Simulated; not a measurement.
# Rh3C: a trial structure relaxed, part 2 of 2

Aim: relax Rh3C from this start, BiF3 (D0_3) type (Fm-3m, No. 225), and see where it ends.

DFT PBE, scalar-relativistic, plane waves, PAW.

### 4 Full relaxation (candidate A)

The input, input.yaml:

```yaml
crystal:
  lattice:
    - [0.0, 2.935978099, 2.935978099]
    - [2.935978099, 0.0, 2.935978099]
    - [2.935978099, 2.935978099, 0.0]
  atoms:
    - { symbol: Rh, position: [0.5, 0.5, 0.5] }
    - { symbol: Rh, position: [0.25, 0.25, 0.25] }
    - { symbol: Rh, position: [0.75, 0.75, 0.75] }
    - { symbol: C, position: [0.0, 0.0, 0.0] }
basis:
  ecutwfc: 420
kpoints:
  mp_grid: { grid: [14, 14, 14] }
hamiltonian:
  xc: pbe
scf:
  occupations: { method: gaussian, width: 0.1 }
output:
  forces: true
  stress: true
  eigenvalues: true
relax:
  adjacent_minimum: "off"
  f_tol: 0.01
  max_steps: 80
  cell: { stress_tol: 0.05 }
```

Started as:

```sh
> dft run input.yaml --threads 1 --pin off --max-ram 2560MiB --backend cpu --events-out ev --progress --plain --runs-dir out
```

Output, shortened:

```text
Warning: RAYON_NUM_THREADS=1 ignored (pool sized by the plan → 1); use --threads N
[...]
Pseudopotentials: kind: paw
Pseudopotential: Rh, paw, valence charge 17, recommended cutoff 420 eV (normal), Rh.paw
Pseudopotential: C, paw, valence charge 4, recommended cutoff 420 eV (normal), C.paw
Functional definition: PBE
[...]
Crystal: 4 atoms, lattice volume = 50.616 Å³
Basis set: ecut = 420 eV, 965 PW (Γ), exchange–correlation on 60×60×60 points (8 copies of the dense FFT grid, shifted against one another)
Bands: 33, of which v1, the nominal top of the filled ones, is band 28 counted from 1 (27 counted from 0)
Symmetry: 48 space group operations
Space group: Fm-3m (ITA 225), of the structure as read, at distance tolerance 3.7e-5 Å
k-points: 104 of 2744
[...]
SCF iter   1: F=—  HF=-19454.666745 eV  |F-HF|=—  |Δ(HF+E_count)|=         —  Δρ=1.51e-2  dr2=1.55e-1  ethr=1.77e-3  ⟨swp⟩=5.5  Hψ=12058  notcnv=0
[...]
--- Stress (GPa, compression-positive) ---
       -0.032243      -0.000000      -0.000000
       -0.000000      -0.032243      -0.000000
       -0.000000      -0.000000      -0.032243
  P = ⅓ Tr σ = -0.0322 GPa (-0.322 kbar)
--- Band table (eV; the first three rows and the last of 104) ---
[...]
--- Relaxed structure (2 steps of the walk, 2 accepted, 1 SCFs on fresh bases) ---
  F+E_penalty+E_count = -19454.65492813 eV   max|allowed force component| = 1.191e-16 eV/Å   (the final SCF, on the basis selected at the relaxed cell)
  cell:  # Å, volume = 50.6355 Å³
    - [-8.279979553455333e-35, 2.9363546675157552, 2.9363546675157552]
    - [2.9363546675157552, -1.5923037602798719e-34, 2.9363546675157552]
    - [2.9363546675157552, 2.9363546675157552, -1.0190744065791179e-34]
  atoms:
    - { symbol: Rh, position: [0.5000000000000001, 0.5000000000000001, 0.5000000000000001] }
    - { symbol: Rh, position: [0.25000000000000006, 0.25000000000000006, 0.25000000000000006] }
    - { symbol: Rh, position: [0.75, 0.75, 0.75] }
    - { symbol: C, position: [-7.046612705155696e-37, 1.558796143867775e-36, 2.7545849665608625e-36] }
```

Wall time 12 s (1 thread of Intel Xeon 6975P-C (Granite Rapids), shared host); peak memory 0.48 GiB.

Step by step:

| step | energy from step 1 (eV/cell) | largest force component (eV/Å) | pressure (GPa) | volume (Å³) |
| --- | --- | --- | --- | --- |
| 1 | 0.0000 | 0.0000 | 0.06 | 50.62 |
| 2 | 0.0000 | 0.0000 | -0.03 | 50.64 |
| 3 | 0.0000 | 0.0000 | -0.03 | 50.64 |

Step 1 is the start. Step 3 repeats the geometry before it on a plane-wave basis chosen anew for that cell, so its energy need not be comparable with the rows above.

Lengths and angles in the start's conventional setting:

|  | before | after | change |
| --- | --- | --- | --- |
| a (Å) | 5.872 | 5.873 | 0.0 % |
| b (Å) | 5.872 | 5.873 | 0.0 % |
| c (Å) | 5.872 | 5.873 | 0.0 % |
| volume (Å³/atom) | 12.65 | 12.66 | 0.0 % |
| shortest distance (Å) | 2.543 | 2.543 | 0.0 % |
| space group (0.01 Å) | Fm-3m | Fm-3m | same |

The run keeps the 48 symmetry operations of the start, so it could not have lowered the symmetry.

### 5 Variant: occupations.method fermi_dirac, occupations.width 0.05

The input, input.yaml:

```yaml
crystal:
  lattice:
    - [0.0, 2.9363546675, 2.9363546675]
    - [2.9363546675, 0.0, 2.9363546675]
    - [2.9363546675, 2.9363546675, 0.0]
  atoms:
    - { symbol: Rh, position: [0.5, 0.5, 0.5] }
    - { symbol: Rh, position: [0.25, 0.25, 0.25] }
    - { symbol: Rh, position: [0.75, 0.75, 0.75] }
    - { symbol: C, position: [0.0, 0.0, 0.0] }
basis:
  ecutwfc: 420
kpoints:
  mp_grid: { grid: [14, 14, 14] }
hamiltonian:
  xc: pbe
scf:
  occupations: { method: fermi_dirac, width: 0.05 }
output:
  forces: true
  eigenvalues: true
  stress: true
```

Started as:

```sh
> dft run input.yaml --threads 1 --pin off --max-ram 2560MiB --backend cpu --events-out ev --progress --plain --runs-dir out
```

Output, shortened:

```text
Warning: RAYON_NUM_THREADS=1 ignored (pool sized by the plan → 1); use --threads N
[...]
[... 4 set-up lines as earlier in the session ...]
[...]
Crystal: 4 atoms, lattice volume = 50.636 Å³
Basis set: ecut = 420 eV, 965 PW (Γ), exchange–correlation on 60×60×60 points (8 copies of the dense FFT grid, shifted against one another)
Bands: 33, of which v1, the nominal top of the filled ones, is band 28 counted from 1 (27 counted from 0)
[... 2 set-up lines as earlier in the session ...]
k-points: 104 of 2744
[...]
SCF iter   1: F=—  HF=-19454.676660 eV  |F-HF|=—  |Δ(HF+E_count)|=         —  Δρ=1.50e-2  dr2=1.57e-1  ethr=1.77e-3  ⟨swp⟩=6.0  Hψ=12232  notcnv=0
[...]
SCF iter   6: F=-19454.664693 eV  HF=-19454.664693 eV  |F-HF|=5.11e-8  |Δ(HF+E_count)|=   5.88e-8  Δρ=1.24e-5  dr2=8.11e-8  ethr=1.82e-10  ⟨swp⟩=5.0  Hψ=12825  notcnv=0
[...]
SCF converged after 6 iterations
Free energy (F): -19454.664693 eV
[...]
E sigma→0 (E₀):  -19454.639837 eV
Entropy (-TS):   -0.049713 eV (-12.428 meV/atom)
Fermi energy:    19.557067 eV
[...]
--- Forces (eV/Å), atoms counted from 1 ---
  atom   1  Rh     0.00000000    -0.00000000    -0.00000000
  atom   2  Rh    -0.00000000     0.00000000     0.00000000
  atom   3  Rh    -0.00000000    -0.00000000    -0.00000000
  atom   4  C     -0.00000000     0.00000000     0.00000000
[...]
--- Stress (GPa, compression-positive) ---
        0.012032       0.000000       0.000000
       -0.000000       0.012032       0.000000
        0.000000       0.000000       0.012032
  P = ⅓ Tr σ = 0.0120 GPa (0.120 kbar)
--- Band table (eV; the first three rows and the last of 104) ---
[...]
```

Run time: 3.3 s. Hardware: 1 thread of Intel Xeon 6975P-C (Granite Rapids), shared host; peak memory 0.45 GiB.

| run | ending | energy change | pressure (GPa) | gap (eV) | force (eV/Å) | cycles | time |
| --- | --- | --- | --- | --- | --- | --- | --- |
| step 4 | converged | 0 | 0.0 | 0.00 | 0.00 | - | 12 s |
| variant | converged | 0.0 meV/atom (σ→0) | 0.0 | 0.00 | 0.00 | 6 | 3.3 s |

Changing the smearing leaves the energy as it was (0.0 meV/atom).

### 6 Ranking

This closing draws on all 2 parts.

Formation energies count from the elements, computed with the same settings in runs not shown here.

Rows marked E are candidates relaxed earlier by the same steps.

```
candidate                                   start  space group at the end  atoms  volume (Å³/atom)  energy above the lowest (meV/atom)  gap on the mesh (eV)  formation energy (eV/atom)
       E1  Ni3Sn (D0_19) type (P6_3/mmc, No. 194)                P6_3/mmc      8             13.48                                 0.0                  0.00                      +0.498
        A       BiF3 (D0_3) type (Fm-3m, No. 225)                   Fm-3m      4             12.66                               744.4                  0.00                      +1.243
```

In words: The lowest is E1, in P6_3/mmc; A follows 744 meV/atom higher. Other structures, not tried here, may lie lower. The lowest formation energy here, +0.50 eV/atom, is positive, so the elements lie lower than the structures tried; another structure of the compound can lie lower.
